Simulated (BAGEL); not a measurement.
**CH3FGeO (SMILES C[O][Ge][F]): HF/STO-3G (density fitting with qzvpp-jkfit)**

Aim: the vertical singlet–triplet gap of CH3FGeO at HF/STO-3G (density fitting with qzvpp-jkfit), from 2 runs. 

The results are computed with BAGEL 1.2.2.

2 further runs of the same task are left out: 2 set aside as unsound or not needed.

## Step 1: Starting point

CH3FGeO: 7 atoms, total charge 0, spin state singlet. SMILES: `C[O][Ge][F]`. The coordinates come from a PBE0-D4/def2-TZVP relaxation. This is one conformer, not always the lowest.

Bond lengths: C1–O2 1.413 Å, O2–Ge3 1.764 Å, Ge3–F4 1.768 Å, C1–H5 1.092 Å, C1–H6 1.093 Å, C1–H7 1.093 Å. Angles: C1–O2–Ge3 128.6°, O2–Ge3–F4 99.1°, O2–C1–H5 112.1°, O2–C1–H6 109.1°, O2–C1–H7 109.0°, H5–C1–H6 109.1°, H5–C1–H7 109.1°, H6–C1–H7 108.4°.

## Step 2: The energy at HF/STO-3G (density fitting with qzvpp-jkfit)

Contents of job.json:

```json
{ "bagel": [

{
  "title": "molecule",
  "basis": "sto-3g",
  "df_basis": "qzvpp-jkfit",
  "angstrom": true,
  "geometry": [
    { "atom": "C", "xyz": [      -0.504800,       0.491500,       0.394900 ] },
    { "atom": "O", "xyz": [       0.412400,       0.624200,      -0.671900 ] },
    { "atom": "Ge", "xyz": [       1.441700,      -0.610700,      -1.398400 ] },
    { "atom": "F", "xyz": [       0.967400,      -1.990600,      -0.400200 ] },
    { "atom": "H", "xyz": [      -0.548500,      -0.532200,       0.773800 ] },
    { "atom": "H", "xyz": [      -0.208000,       1.161100,       1.206600 ] },
    { "atom": "H", "xyz": [      -1.498700,       0.788500,       0.049700 ] }
  ]
},

{ "title": "hf" },

{ "title": "print", "file": "orbitals.molden", "orbitals": true }

]}
```

Command:

```bash
$ BAGEL_NUM_THREADS=1 BAGEL job.json > job.out
```

What it wrote:

```text
* using 1 threads per process

  ===============================================================
  ===============================================================

  *** Geometry ***

  { "atom" : "C", "xyz" : [     -0.953934,      0.928800,      0.746253 ] },
  { "atom" : "O", "xyz" : [      0.779323,      1.179567,     -1.269707 ] },
  { "atom" : "Ge", "xyz" : [      2.724418,     -1.154056,     -2.642593 ] },
  { "atom" : "F", "xyz" : [      1.828121,     -3.761689,     -0.756268 ] },
  { "atom" : "H", "xyz" : [     -1.036515,     -1.005712,      1.462270 ] },
  { "atom" : "H", "xyz" : [     -0.393063,      2.194161,      2.280144 ] },
  { "atom" : "H", "xyz" : [     -2.832133,      1.490049,      0.093919 ] },

  Number of auxiliary basis functions:      549

  Since a DF basis is specified, we compute 2- and 3-index integrals:
    o Being stored without compression. Storage requirement is 0.006 GB

  Number of basis functions:       36
  Number of electrons      :       58

    * METHOD: MOLECULE                             0.24

  *** RHF ***

  === Nuclear Repulsion ===
   275.6898034209

      * DIIS with orbital gradients will be used.

  === RHF iteration (sto-3g) ===
      0      -2262.68637686          0.01440556           0.04
      1      -2262.77744212          0.00515246           0.04
      2      -2262.78720792          0.00102558           0.04
      3      -2262.78800024          0.00036799           0.04
      4      -2262.78810218          0.00012469           0.04
      5      -2262.78811824          0.00002911           0.04
      6      -2262.78811896          0.00000741           0.04
      7      -2262.78811900          0.00000230           0.04
      8      -2262.78811901          0.00000052           0.04
      9      -2262.78811901          0.00000020           0.04
     10      -2262.78811901          0.00000009           0.04
     11      -2262.78811901          0.00000003           0.04
     12      -2262.78811901          0.00000001           0.04
    * SCF iteration converged.

    * Permanent dipole moment:
           (    0.037685,     0.029329,    -0.051566) a.u.

    * METHOD: HF                                   0.65

    * METHOD: PRINT                                0.00

  ===============================================================
```

It took 1 s on 1 thread of Arm Neoverse V1, shared host; peak memory 0.083 GiB.

## Step 3: The triplet at the same level

Contents of calc.json:

```json
{ "bagel" : [

{
  "title" : "molecule",
  "basis" : "sto-3g",
  "df_basis" : "qzvpp-jkfit",
  "angstrom" : true,
  "geometry" : [
    { "atom" : "C", "xyz" : [      -0.504800,       0.491500,       0.394900 ] },
    { "atom" : "O", "xyz" : [       0.412400,       0.624200,      -0.671900 ] },
    { "atom" : "Ge", "xyz" : [       1.441700,      -0.610700,      -1.398400 ] },
    { "atom" : "F", "xyz" : [       0.967400,      -1.990600,      -0.400200 ] },
    { "atom" : "H", "xyz" : [      -0.548500,      -0.532200,       0.773800 ] },
    { "atom" : "H", "xyz" : [      -0.208000,       1.161100,       1.206600 ] },
    { "atom" : "H", "xyz" : [      -1.498700,       0.788500,       0.049700 ] }
  ]
},

{
  "title" : "uhf",
  "nopen" : 2
},

{
  "title" : "print",
  "file" : "orbitals.molden",
  "orbitals" : true
}

]}
```

Command:

```bash
$ BAGEL_NUM_THREADS=1 BAGEL calc.json > calc.out
```

What it wrote:

```text
* using 1 threads per process

  ===============================================================
  ===============================================================

  *** Geometry ***

  { "atom" : "C", "xyz" : [     -0.953934,      0.928800,      0.746253 ] },
  { "atom" : "O", "xyz" : [      0.779323,      1.179567,     -1.269707 ] },
  { "atom" : "Ge", "xyz" : [      2.724418,     -1.154056,     -2.642593 ] },
  { "atom" : "F", "xyz" : [      1.828121,     -3.761689,     -0.756268 ] },
  { "atom" : "H", "xyz" : [     -1.036515,     -1.005712,      1.462270 ] },
  { "atom" : "H", "xyz" : [     -0.393063,      2.194161,      2.280144 ] },
  { "atom" : "H", "xyz" : [     -2.832133,      1.490049,      0.093919 ] },

  Number of auxiliary basis functions:      549

  Since a DF basis is specified, we compute 2- and 3-index integrals:
    o Being stored without compression. Storage requirement is 0.006 GB

  Number of basis functions:       36
  Number of electrons      :       58

    * METHOD: MOLECULE                             0.26

  *** Open-shell HF ***

  === Nuclear Repulsion ===
   275.6898034209

      * DIIS with orbital gradients will be used.

  === UHF iteration (sto-3g) ===
      0      -2262.58417768          0.02490965           0.08
      1      -2262.67085847          0.00631995           0.08
      2      -2262.67940715          0.00254449           0.08
      3      -2262.68142736          0.00132544           0.08
      4      -2262.68309293          0.00063143           0.08
      5      -2262.68378630          0.00036491           0.08
      6      -2262.68417668          0.00019805           0.08
      7      -2262.68428802          0.00012788           0.08
      8      -2262.68434879          0.00008124           0.08
      9      -2262.68437286          0.00004234           0.08
     10      -2262.68437703          0.00002266           0.08
     11      -2262.68437818          0.00001379           0.08
     12      -2262.68437852          0.00000858           0.08
     13      -2262.68437865          0.00000469           0.08
     14      -2262.68437867          0.00000285           0.08
     15      -2262.68437868          0.00000223           0.08
     16      -2262.68437869          0.00000155           0.08
     17      -2262.68437870          0.00000082           0.08
     18      -2262.68437870          0.00000029           0.08
     19      -2262.68437870          0.00000012           0.08
     20      -2262.68437870          0.00000007           0.08
     21      -2262.68437870          0.00000003           0.08
     22      -2262.68437870          0.00000002           0.08
     23      -2262.68437870          0.00000001           0.08
     24      -2262.68437870          0.00000001           0.08
    * SCF iteration converged.

    * S^2 (UHF) is 2.0121

    * Permanent dipole moment:
           (   -0.486026,     0.098666,     0.508624) a.u.

    * METHOD: UHF                                  2.14

    * METHOD: PRINT                                0.00

  ===============================================================
```

Wall time 2.5 s (1 thread of Arm Neoverse V1, shared host); peak memory 0.083 GiB.

## Step 4: Summary of results

Level: HF/STO-3G (density fitting with qzvpp-jkfit).

| quantity | value |
| --- | --- |
| singlet: total energy | -2262.78812 Eh |
| singlet: dipole moment | 0.18 D |
| singlet: HOMO energy | -7.12 eV |
| singlet: LUMO energy | 5.46 eV |
| singlet: HOMO–LUMO gap | 12.58 eV |
| triplet: total energy | -2262.68438 Eh |
| triplet: dipole moment | 1.81 D |
| triplet: ⟨S²⟩ | 2.012 |
| vertical energy of the triplet above the singlet | 2.823 eV |

**Reading.** At this shape the triplet lies 2.82 eV (65 kcal/mol) above the singlet. In a minimal basis such a difference can be off by several eV, whatever the method.
